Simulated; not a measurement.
# BiB2As (ordered alloy on zincblende lattice): maximally localised Wannier functions, part 2 of 3

Aim: build maximally localised Wannier functions for BiB2As (ordered alloy on zincblende lattice) from several sets of trial orbitals, and check spreads and centres, and how well the models interpolate the bands. The runs, in order: PBE, anion s p, 6×6×6; PBE, anion s p, 4×4×4; PBE, anion s p, 8×8×8; PBE, anion p, 6×6×6; PBE, all s p, disentangled, 6×6×6; r2SCAN, anion s p, 6×6×6; r2SCAN, anion p, 6×6×6; r2SCAN, all s p, disentangled, 6×6×6 (level, trial orbitals, Wannier mesh).

Plane waves, PAW; no spin-orbit coupling unless a run is so named.

## 5. PBE, anion p, 6×6×6

File input.yaml:

```yaml
crystal:
  lattice:
    - [1.8177519243, 1.0494795628, 5.9627434043]
    - [-1.8177519243, 1.0494795628, 5.9627434043]
    - [0.0, -2.0989591256, 5.9627434043]
  atoms:
    - { symbol: As, position: [0.0019147743, 0.0019147743, 0.0019147743] }
    - { symbol: Bi, position: [0.4992215511, 0.4992215511, 0.4992215511] }
    - { symbol: B, position: [0.6326636107, 0.6326636107, 0.6326636107] }
    - { symbol: B, position: [0.1162000639, 0.1162000639, 0.1162000639] }
kpoints:
  mp_grid: { grid: [6, 6, 6] }
  band_path:
    path:
      - [[0.0, 0.0, 0.0], [-0.5, -0.5, -0.5], [-0.5, -0.1873187786357, -0.8126812213643]]
      - [[-0.1873187786357, 0.1873187786357, -0.5], [-6.2990045728e-17, -2.396875280315e-16, -0.5], [0.0, 0.0, 0.0], [-1.426019732059e-16, 0.3436593893178, -0.3436593893178]]
      - [[-0.3436593893178, -2.292010144305e-16, -0.6563406106822], [-0.5, -1.172795887683e-16, -0.5], [0.0, 0.0, 0.0]]
    npoints: 10
hamiltonian:
  xc: pbe
scf:
  occupations: { method: fixed }
  n_extra_bands: 6
output:
  forces: false
  stress: false
  eigenvalues: true
  wannier:
    kmesh: [6, 6, 6]
    projections: [{ species: As, l: p, shell: 4 }]
    minimise: true
    write_hr: true
    conv_tol: 1.0e-08
    max_iter: 3000
  write_density: true
  write_potential: true
  elf: true
  volumetric_format: npy
```

On the command line:

```bash
> dft run input.yaml --threads 4 --pin off --max-ram 3686MiB --backend cpu --events-out ev --progress --plain --runs-dir out
```

What it wrote:

```text
Warning: RAYON_NUM_THREADS=4 ignored (pool sized by the plan → 4); use --threads N
basis.fft_grid_basis auto: the FFT boxes are laid along the combinations [[1, -1, 0], [0, 1, 0], [0, -1, 1]] of the cell's own vectors, 3.636, 6.321 and 3.636 Å long. The dense box has 25×45×25 points. Along the cell's own vectors, as sized, it would have 45×45×45, 3.24 times as many. Of the 6 symmetry operations that the crystal satisfies within crystal.symmetry.tolerance (time reversal apart; of a slab, those that keep its plane) the dense box along the cell's own vectors carries 6, and the one as laid loses 4 of those. basis.fft_grid_basis: typed keeps the cell's own vectors: state it where this run's energies or levels are differenced outside the engine with another run's, or held beside a run that keeps those vectors. Those combinations have planes normal to reciprocal vector 3, as the cell's own vectors have. Each planar average written beside output.write_density, output.write_potential has a row for each plane of the box: 25. The volumetric files lie along those combinations, not along the cell's own vectors: a cube or XSF file states them, and fields.json those of NumPy files.
scf.n_extra_bands = 6 over 18 filled bands (N_el = 36.0): the run solves 24 bands
Engine: dft, aarch64-unknown-linux-gnu
Pseudopotentials: kind: paw
Pseudopotential: As, paw, valence charge 15, recommended cutoff 420 eV (normal), As.paw
Pseudopotential: Bi, paw, valence charge 15, recommended cutoff 420 eV (normal), Bi.paw
Pseudopotential: B, paw, valence charge 3, recommended cutoff 420 eV (normal), B.paw
Functional definition: PBE
  parameter kappa = 0.804
  parameter beta = 0.06672455060314922
  exchange = pbe_x(kappa = kappa, mu = beta*pi^2/3)
  correlation = pbe_c(beta = beta)
Crystal: 4 atoms, lattice volume = 68.251 Å³
Basis set: ecut = 420 eV, 1297 PW (Γ), FFT grids on a1−a2, a2, −a2+a3
Bands: 24, of which v1, the nominal top of the filled ones, is band 18 counted from 1 (17 counted from 0)
Symmetry: 6 space group operations
Space group: R3m (ITA 160), of the structure as read, at distance tolerance 4.1e-5 Å
k-points: 32 of 216 (time reversal used)
Non-local potential: As, projectors of the file, l = 0: 2, l = 1: 2, l = 2: 3, l = 3: 1
Non-local potential: Bi, projectors of the file, l = 0: 2, l = 1: 2, l = 2: 2, l = 3: 2
Non-local potential: B, projectors of the file, l = 0: 2, l = 1: 2, l = 2: 1
PAW form: soft (Blöchl's): semilocal exchange-correlation on the pseudo side does not see the compensation charge
PAW one-centre angular grid: As, 590 points (default); XC on 64 Gauss nodes
PAW one-centre angular grid: Bi, 590 points (default); XC on 64 Gauss nodes
PAW one-centre angular grid: B, 110 points (default); XC on 64 Gauss nodes
Initial density: superposition of atomic densities (neutral atoms: chi_scale 0, normalization atom), corrected by the library's trained network
Initial wavefunctions: pseudopotential atomic-orbital guess
Functional: x = pbe(κ = 0.804, μ = 0.2195149727645171), c = pbe(β = 0.06672455060314922)
SCF iter   1: F=—  HF=-17562.434886 eV  |F-HF|=—  |Δ(HF+E_count)|=         —  Δρ=3.13e-3  dr2=2.57e-2  ethr=1.77e-3  ⟨swp⟩=5.0  Hψ=3013  notcnv=0  defer=126
preconditioner: auto → Resta (q_TF=auto, 2.452 Å⁻¹)  ε∞=4.1  [insulator: Δε(μ)=0.496 eV  Ē_g=10.252 eV  n_scr=22 (ndim 8)  ℏωp=18.0 eV  f_vac=0.005  ε∞_Penn≈4.1]
SCF iter   2: F=—  HF=-17562.428148 eV  |F-HF|=—  |Δ(HF+E_count)|=   6.74e-3  Δρ=1.32e-3  dr2=3.74e-3  ethr=7.13e-5  ⟨swp⟩=2.1  Hψ=1088  notcnv=0  defer=128
SCF iter   3: F=—  HF=-17562.427311 eV  |F-HF|=—  |Δ(HF+E_count)|=   8.37e-4  Δρ=5.25e-4  dr2=3.47e-4  ethr=1.04e-5  ⟨swp⟩=2.1  Hψ=929  notcnv=0  defer=128
SCF iter   4: F=—  HF=-17562.427275 eV  |F-HF|=—  |Δ(HF+E_count)|=   3.64e-5  Δρ=1.43e-4  dr2=1.61e-5  ethr=9.64e-7  ⟨swp⟩=2.2  Hψ=1355  notcnv=0  defer=128
SCF iter   5: F=—  HF=-17562.427274 eV  |F-HF|=—  |Δ(HF+E_count)|=   6.48e-7  Δρ=6.20e-5  dr2=3.22e-6  ethr=4.46e-8  ⟨swp⟩=2.0  Hψ=1299  notcnv=0  defer=51
SCF iter   6: F=—  HF=-17562.427275 eV  |F-HF|=—  |Δ(HF+E_count)|=   8.31e-7  Δρ=1.84e-5  dr2=2.44e-7  ethr=8.93e-9  ⟨swp⟩=2.0  Hψ=1282  notcnv=0  defer=51
SCF iter   7: F=-17562.427275 eV  HF=-17562.427275 eV  |F-HF|=5.28e-9  |Δ(HF+E_count)|=   2.59e-7  Δρ=3.70e-6  dr2=1.12e-8  ethr=2.78e-10  ⟨swp⟩=8.7  Hψ=3080  notcnv=0
SCF 1 converged in 7 iterations: F = -17562.427275 eV  dr2 = 1.12e-8
NSCF: frozen V_eff on 73 k-points
NSCF: frozen V_eff on 34 k-points
the Wannier pass solved 34 of the 216 points of its mesh, and has the states at the others by symmetry: states obtained by the crystal's operations at points that were solved too leave a residual of 5.52e-13 eV (read by the count's bands and the next), within 5.56e-6 eV
SCF converged after 7 iterations
Free energy (F): -17562.427275 eV
Harris-Foulkes:  -17562.427275 eV  (|F-HF|=5.28e-9)
Internal energy: -17562.427275 eV  (E = F + TS)
E sigma→0 (E₀):  -17562.427275 eV
Fermi energy:    11.261498 eV
--- Per-component energies (eV) ---
  E_band       = -300.797042
  E_kinetic    = 499.618082
  E_local      = -3302.873121  (includes V_loc(G=0)·N_el)
  E_nonlocal   = -85.758652
  E_hartree    = 1474.444268
  E_xc         = -291.648971
  E_vxc        = -296.302583  (∫ρ·V_xc dr)
  E_paw        = -12659.289323  (= ΣΔE_a)
  E_vpaw       = -64.370824  (= ΣTr[D̂ρ^β])
  E_aug_tail   = -0.000451  (compensation charges beyond the density's cutoff)
  E_ewald      = -3196.919108
  E_smearing   = -0.000000  (= −TS)
  E_closure    = 0.000000  (closes the sum)
  Σ components = -17562.427275   (vs F -17562.427275, Δ=0.00e0)
--- Band table (eV; the first three rows and the last of 32) ---
  k-point 0: bands = ["-25.4615", "-25.4615", "-25.4538", "-25.4403", "-25.4403", "-11.9946", "-11.9853", "-11.9853", "-11.8732", "-11.8732", "-3.8440", "-1.4219", "2.6189", "8.7497", "8.7497", "10.5864", "11.2615", "11.2615", "11.7995", "12.9642", "13.6848", "13.6848", "14.1173", "15.6111"]
  k-point 1: bands = ["-25.4615", "-25.4603", "-25.4531", "-25.4407", "-25.4404", "-12.0018", "-11.9663", "-11.9605", "-11.8849", "-11.8712", "-3.4768", "-1.1683", "2.9250", "6.8439", "8.2814", "8.8200", "9.8834", "10.2823", "12.7022", "13.6045", "13.8842", "14.8701", "14.9361", "15.8263"]
  k-point 2: bands = ["-25.4616", "-25.4578", "-25.4516", "-25.4415", "-25.4406", "-12.0241", "-11.9342", "-11.9275", "-11.8951", "-11.8497", "-2.4407", "-0.6220", "3.2549", "5.1338", "5.8267", "7.5965", "8.2295", "9.0857", "12.3670", "13.6117", "14.5415", "16.2747", "16.5764", "16.6045"]
  k-point 31: bands = ["-25.4615", "-25.4615", "-25.4538", "-25.4403", "-25.4403", "-11.9936", "-11.9854", "-11.9854", "-11.8732", "-11.8732", "-3.1043", "-2.8240", "5.5574", "6.4141", "8.9511", "8.9511", "10.5977", "10.5977", "11.7607", "13.5306", "14.4528", "14.4528", "15.5428", "15.9004"]
Wannier search: line search 1 of at most 3000: gauge-dependent spread (as the search counts it) 0.8139475 Å², largest recent change 2.1e-1 Å² and fall left 9.3e-4 Å² against conv_tol 1.0e-8 Å², 0 stops escaped
```

Run time: 8.7 s. Hardware: 4 threads of Arm Neoverse N1, shared host; peak memory 0.42 GiB.

wannier.win, as written (k points left out):

```
! dft wannier90 interface
! projections by site (counted from 0) and shell: 0 4P
! states of the run's bands (counted from 1): combinations of 13-18
! their least projectability: 0.4951
num_bands = 3
num_wann  = 3
num_iter  = 2000
conv_tol = 1e-8
conv_window = 5
guiding_centres = true
write_hr = true

begin unit_cell_cart
Ang
  1.8177519242873863  1.0494795628072828  5.9627434043
  -1.8177519242873863  1.0494795628072828  5.9627434043
  0.0  -2.0989591256145648  5.9627434043
end unit_cell_cart

begin atoms_frac
As  0.0019147743  0.0019147743  0.0019147743
Bi  0.4992215511  0.4992215511  0.4992215511
B  0.6326636107  0.6326636107  0.6326636107
B  0.1162000639  0.1162000639  0.1162000639
end atoms_frac

mp_grid = 6 6 6
```

wannier.win names the bands that the functions span: combinations of 13-18 (counted from 1; 18 are filled). Combinations are drawn from entangled bands, so such a model needn't follow any one band.

The head of wannier.spreads.toml:

```toml
omega_i_ang2 = 16.291525613795727
omega_d_ang2 = 0.07116900678762376
omega_od_ang2 = 0.6714408168361738
omega_total_ang2 = 17.034135437419526
least_projectability = 0.49506237919540197
b_vectors_match_mmn = true
n_iter = 28
converged = true
rejected_fitted_steps = 0
```

The functions (centres in Å, on-site energies from the top of the filled bands):

```csv
n,x,y,z,spread (Å²),on-site (eV),nearest atoms,distance (Å)
1,-0.418,0.241,0.074,5.678,-5.856,As1,0.48
2,0.418,0.241,0.074,5.678,-5.856,As1,0.48
3,0.000,-0.483,0.074,5.678,-5.856,As1,0.48
```

The largest hoppings ⟨m, 0|H|n, R⟩, one of each Hermitian pair (signs follow the phases of the functions):

```csv
m,n,R,distance (Å),t (eV)
2,1,1 -1 0,2.80,0.867
2,3,1 0 -1,2.80,0.867
1,3,0 1 -1,2.80,-0.867
3,3,0 1 -1,3.64,0.409
2,2,1 -1 0,3.64,0.409
3,3,1 0 -1,3.64,0.409
2,2,1 0 -1,3.64,0.409
1,1,1 -1 0,3.64,0.409
```

Interpolated bands at the corners of the path, eV from the top of the filled bands:

```
point     e1     e2     e3
    Γ  -8.64  -2.51  -2.51
    T  -5.70  -2.31  -2.31
  H_2  -8.27  -5.83  -5.52
  H_0  -8.27  -5.83  -5.52
    L  -7.93  -5.16  -3.93
    Γ  -8.64  -2.51  -2.51
  S_0  -8.25  -5.99  -5.63
  S_2  -8.25  -5.99  -5.63
    F  -8.71  -7.04  -4.32
    Γ  -8.64  -2.51  -2.51
```

Along the path each interpolated band stays within 0.26, 1.54, 0.35 eV of the nearest computed level, from the lowest band up.

Misses of an eV or more mean that the model does not follow those bands.

## 6. PBE, all s p, disentangled, 6×6×6

input.yaml, as its differences from that of step 5:

```diff
@@ -22,3 +22,3 @@
   occupations: { method: fixed }
-  n_extra_bands: 6
+  n_extra_bands: 16
 output:
@@ -29,3 +29,9 @@
     kmesh: [6, 6, 6]
-    projections: [{ species: As, l: p, shell: 4 }]
+    projections:
+      - { species: As, l: s, shell: 4 }
+      - { species: As, l: p, shell: 4 }
+      - { species: B, l: s, shell: 2 }
+      - { species: B, l: p, shell: 2 }
+      - { species: Bi, l: s, shell: 6 }
+      - { species: Bi, l: p, shell: 6 }
     minimise: true
@@ -34,5 +40,2 @@
     max_iter: 3000
-  write_density: true
-  write_potential: true
-  elf: true
-  volumetric_format: npy
+    disentanglement: { window: [-14.74, 27.64], frozen_window: [3.26, 13.14] }
```

On the command line:

```bash
> dft run input.yaml --threads 4 --pin off --max-ram 3686MiB --backend cpu --events-out ev --progress --plain --runs-dir out
```

What it wrote:

```text
Warning: RAYON_NUM_THREADS=4 ignored (pool sized by the plan → 4); use --threads N
basis.fft_grid_basis auto: the FFT boxes are laid along the combinations [[1, 0, -1], [0, 1, -1], [0, 0, 1]] of the cell's own vectors, 3.636, 3.636 and 6.321 Å long. The dense box has 25×25×45 points. Along the cell's own vectors, as sized, it would have 45×45×45, 3.24 times as many. Of the 6 symmetry operations that the crystal satisfies within crystal.symmetry.tolerance (time reversal apart; of a slab, those that keep its plane) the dense box along the cell's own vectors carries 6, and the one as laid loses 4 of those. basis.fft_grid_basis: typed keeps the cell's own vectors: state it where this run's energies or levels are differenced outside the engine with another run's, or held beside a run that keeps those vectors.
scf.n_extra_bands = 16 over 18 filled bands (N_el = 36.0): the run solves 34 bands
[... 10 set-up lines as earlier in the session ...]
Crystal: 4 atoms, lattice volume = 68.251 Å³
Basis set: ecut = 420 eV, 1297 PW (Γ), FFT grids on a1−a3, a2−a3, a3
Bands: 34, of which v1, the nominal top of the filled ones, is band 18 counted from 1 (17 counted from 0)
[... 2 set-up lines as earlier in the session ...]
k-points: 32 of 216 (time reversal used)
[... 10 set-up lines as earlier in the session ...]
SCF iter   1: F=—  HF=-17562.434724 eV  |F-HF|=—  |Δ(HF+E_count)|=         —  Δρ=3.12e-3  dr2=2.57e-2  ethr=1.77e-3  ⟨swp⟩=5.0  Hψ=4009  notcnv=0  defer=445
preconditioner: auto → Resta (q_TF=auto, 2.452 Å⁻¹)  ε∞=2.5  [insulator: Δε(μ)=0.496 eV  Ē_g=14.900 eV  n_scr=22 (ndim 8)  ℏωp=18.0 eV  f_vac=0.005  ε∞_Penn≈2.5]
SCF iter   2: F=—  HF=-17562.427461 eV  |F-HF|=—  |Δ(HF+E_count)|=   7.26e-3  Δρ=1.27e-3  dr2=1.66e-3  ethr=7.14e-5  ⟨swp⟩=2.0  Hψ=1408  notcnv=0  defer=448
SCF iter   3: F=—  HF=-17562.427246 eV  |F-HF|=—  |Δ(HF+E_count)|=   2.15e-4  Δρ=5.96e-4  dr2=2.46e-4  ethr=4.61e-6  ⟨swp⟩=2.0  Hψ=980  notcnv=0  defer=448
SCF iter   4: F=—  HF=-17562.427276 eV  |F-HF|=—  |Δ(HF+E_count)|=   3.05e-5  Δρ=1.89e-4  dr2=2.05e-5  ethr=6.82e-7  ⟨swp⟩=3.0  Hψ=1389  notcnv=0  defer=422
SCF iter   5: F=—  HF=-17562.427274 eV  |F-HF|=—  |Δ(HF+E_count)|=   2.83e-6  Δρ=4.70e-5  dr2=1.73e-6  ethr=5.69e-8  ⟨swp⟩=2.0  Hψ=1370  notcnv=0  defer=299
SCF iter   6: F=—  HF=-17562.427275 eV  |F-HF|=—  |Δ(HF+E_count)|=   1.23e-6  Δρ=1.59e-5  dr2=1.76e-7  ethr=4.79e-9  ⟨swp⟩=2.0  Hψ=1358  notcnv=0  defer=299
SCF iter   7: F=-17562.427275 eV  HF=-17562.427275 eV  |F-HF|=7.44e-9  |Δ(HF+E_count)|=   2.05e-7  Δρ=4.79e-6  dr2=2.18e-8  ethr=2.78e-10  ⟨swp⟩=10.4  Hψ=6217  notcnv=0
SCF 1 converged in 7 iterations: F = -17562.427275 eV  dr2 = 2.18e-8
NSCF: frozen V_eff on 73 k-points
NSCF: frozen V_eff on 34 k-points
the Wannier pass solved 34 of the 216 points of its mesh, and has the states at the others by symmetry: states obtained by the crystal's operations at points that were solved too leave a residual of 6.00e-13 eV (read by the count's bands and the next), within 5.56e-6 eV
NSCF: frozen V_eff on 34 k-points
the Wannier pass solved 34 of the 216 points of its mesh, and has the states at the others by symmetry: states obtained by the crystal's operations at points that were solved too leave a residual of 5.80e-13 eV (read by the count's bands and the next), within 5.56e-6 eV
SCF converged after 7 iterations
Free energy (F): -17562.427275 eV
Harris-Foulkes:  -17562.427275 eV  (|F-HF|=7.44e-9)
Internal energy: -17562.427275 eV  (E = F + TS)
E sigma→0 (E₀):  -17562.427275 eV
Fermi energy:    11.261542 eV
--- Per-component energies (eV) ---
  E_band       = -300.800634
  E_kinetic    = 499.617352
  E_local      = -3302.876870  (includes V_loc(G=0)·N_el)
  E_nonlocal   = -85.758210
  E_hartree    = 1474.447368
  E_xc         = -291.648939
  E_vxc        = -296.302517  (∫ρ·V_xc dr)
  E_paw        = -12659.288417  (= ΣΔE_a)
  E_vpaw       = -64.371840  (= ΣTr[D̂ρ^β])
  E_aug_tail   = -0.000451  (compensation charges beyond the density's cutoff)
  E_ewald      = -3196.919108
  E_smearing   = -0.000000  (= −TS)
  E_closure    = -0.000000  (closes the sum)
  Σ components = -17562.427275   (vs F -17562.427275, Δ=0.00e0)
--- Band table (eV; the first three rows and the last of 32) ---
  k-point 0: bands = ["-25.4617", "-25.4617", "-25.4540", "-25.4405", "-25.4405", "-11.9948", "-11.9855", "-11.9855", "-11.8734", "-11.8734", "-3.8440", "-1.4219", "2.6190", "8.7497", "8.7497", "10.5864", "11.2615", "11.2615", "11.7995", "12.9642", "13.6848", "13.6848", "14.1173", "15.6111", "15.6111", "17.8259", "18.8048", "21.1767", "22.6049", "22.6049", "23.1820", "23.1912", "23.1912", "23.9674"]
  k-point 1: bands = ["-25.4617", "-25.4605", "-25.4533", "-25.4409", "-25.4406", "-12.0019", "-11.9665", "-11.9607", "-11.8851", "-11.8714", "-3.4769", "-1.1683", "2.9251", "6.8440", "8.2814", "8.8201", "9.8835", "10.2824", "12.7022", "13.6045", "13.8842", "14.8701", "14.9361", "15.8263", "16.6216", "18.7321", "19.9079", "20.1125", "21.4250", "22.0533", "22.7015", "22.7357", "23.6671", "25.1646"]
  k-point 2: bands = ["-25.4618", "-25.4580", "-25.4518", "-25.4417", "-25.4408", "-12.0242", "-11.9343", "-11.9277", "-11.8953", "-11.8499", "-2.4407", "-0.6220", "3.2550", "5.1338", "5.8267", "7.5965", "8.2296", "9.0857", "12.3670", "13.6117", "14.5415", "16.2747", "16.5764", "16.6045", "18.0780", "18.5140", "19.3828", "20.4443", "21.7463", "22.0895", "23.6993", "24.4397", "25.8859", "26.8957"]
  k-point 31: bands = ["-25.4617", "-25.4617", "-25.4540", "-25.4405", "-25.4405", "-11.9938", "-11.9856", "-11.9856", "-11.8734", "-11.8734", "-3.1043", "-2.8240", "5.5574", "6.4141", "8.9511", "8.9511", "10.5978", "10.5978", "11.7607", "13.5306", "14.4528", "14.4528", "15.5428", "15.9004", "15.9004", "18.1858", "19.6984", "20.7881", "20.7881", "20.7941", "21.6832", "21.6832", "22.6751", "24.6299"]
Wannier search: line search 1 of at most 3000: gauge-dependent spread (as the search counts it) 8.5677671 Å², largest recent change 3.1e0 Å² and fall left 1.1e-2 Å² against conv_tol 1.0e-8 Å², 0 stops escaped
```

Wall time 24 s (4 threads of Arm Neoverse N1, shared host); peak memory 0.57 GiB.

The windows are typed on the program's own energy scale, on which the last band filled by count tops at 11.26 eV.

The head of wannier.spreads.toml:

```toml
omega_i_ang2 = 18.896720487253106
omega_d_ang2 = 0.03893916505278307
omega_od_ang2 = 2.6699385475746746
omega_total_ang2 = 21.605598199880564
least_projectability = 0.7727726158930852
b_vectors_match_mmn = true
n_iter = 33
converged = true
rejected_fitted_steps = 1
dis_converged = true
dis_n_iter = 342
dis_n_moved = 0
dis_level_miss = 0.011046728541381187
```

The functions (centres in Å, on-site energies from the top of the filled bands):

| n | x | y | z | spread (Å²) | on-site (eV) | nearest atoms | distance (Å) |
| --- | --- | --- | --- | --- | --- | --- | --- |
| 1 | 0.576 | -0.333 | 0.220 | 1.272 | -1.504 | As1 | 0.69 |
| 2 | 0.000 | 0.000 | -0.683 | 1.321 | -1.519 | As1 | 0.72 |
| 3 | -0.576 | -0.333 | 0.220 | 1.272 | -1.504 | As1 | 0.69 |
| 4 | 0.000 | 0.665 | 0.220 | 1.272 | -1.504 | As1 | 0.69 |
| 5 | -0.457 | 0.264 | 11.128 | 1.243 | -0.783 | B3 | 0.56 |
| 6 | -0.468 | 0.270 | 1.893 | 1.230 | -0.552 | B4 | 0.57 |
| 7 | 0.000 | 0.000 | 11.893 | 1.270 | -0.913 | B3 | 0.58 |
| 8 | 0.457 | 0.264 | 11.128 | 1.243 | -0.783 | B3 | 0.56 |
| 9 | 0.000 | -0.528 | 11.128 | 1.243 | -0.783 | B3 | 0.56 |
| 10 | 0.000 | 0.000 | 2.632 | 1.173 | -0.456 | B4 | 0.55 |
| 11 | 0.468 | 0.270 | 1.893 | 1.230 | -0.552 | B4 | 0.57 |
| 12 | 0.000 | -0.540 | 1.893 | 1.230 | -0.552 | B4 | 0.57 |
| 13 | -0.645 | -0.372 | 9.246 | 1.674 | -0.946 | Bi2 | 0.81 |
| 14 | 0.000 | 0.000 | 8.159 | 1.586 | -0.789 | Bi2 | 0.77 |
| 15 | 0.645 | -0.372 | 9.246 | 1.674 | -0.946 | Bi2 | 0.81 |
| 16 | 0.000 | 0.745 | 9.246 | 1.674 | -0.946 | Bi2 | 0.81 |

The largest hoppings ⟨m, 0|H|n, R⟩, one of each Hermitian pair (signs follow the phases of the functions):

| m | n | R | distance (Å) | t (eV) |
| --- | --- | --- | --- | --- |
| 14 | 16 | 0 0 0 | 1.32 | 2.850 |
| 13 | 14 | 0 0 0 | 1.32 | 2.850 |
| 14 | 15 | 0 0 0 | 1.32 | 2.850 |
| 13 | 16 | 0 0 0 | 1.29 | -2.825 |
| 15 | 16 | 0 0 0 | 1.29 | -2.825 |
| 13 | 15 | 0 0 0 | 1.29 | -2.825 |
| 1 | 2 | 0 0 0 | 1.12 | 2.740 |
| 2 | 4 | 0 0 0 | 1.12 | 2.740 |

Interpolated bands at the corners of the path, eV from the top of the filled bands (the lowest 8 left out):

| point | e9 | e10 | e11 | e12 | e13 | e14 | e15 | e16 |
| --- | --- | --- | --- | --- | --- | --- | --- | --- |
| Γ | 0.54 | 1.70 | 2.43 | 2.43 | 2.98 | 4.75 | 4.75 | 8.30 |
| T | 0.50 | 2.37 | 3.23 | 3.23 | 4.51 | 4.73 | 4.73 | 7.45 |
| H_2 | 1.45 | 2.20 | 4.71 | 5.30 | 6.30 | 6.87 | 7.10 | 8.91 |
| H_0 | 1.45 | 2.20 | 4.71 | 5.30 | 6.30 | 6.87 | 7.10 | 8.91 |
| L | 0.89 | 2.47 | 3.90 | 5.05 | 6.61 | 7.01 | 7.30 | 7.86 |
| Γ | 0.54 | 1.70 | 2.43 | 2.43 | 2.98 | 4.75 | 4.75 | 8.30 |
| S_0 | 1.34 | 3.22 | 4.33 | 5.02 | 6.19 | 6.79 | 7.37 | 8.86 |
| S_2 | 1.34 | 3.22 | 4.33 | 5.02 | 6.19 | 6.79 | 7.37 | 8.86 |
| F | 0.38 | 0.69 | 1.24 | 4.43 | 5.06 | 8.08 | 9.28 | 9.41 |
| Γ | 0.54 | 1.70 | 2.43 | 2.43 | 2.98 | 4.75 | 4.75 | 8.30 |

Along the path each interpolated band stays within 0.24, 0.18, 0.01, 0.02, 0.02, 0.02, 0.02, 0.02, 0.13, 0.28, 0.49, 0.63 and so on, 1.25 at most for the rest, eV of the nearest computed level, from the lowest band up; bands outside the frozen window needn't match, and between the mesh's points a coarse mesh lets the others stray too.

Misses of an eV or more mean that the model does not follow those bands.

(Part 2 of 3 ends here.)
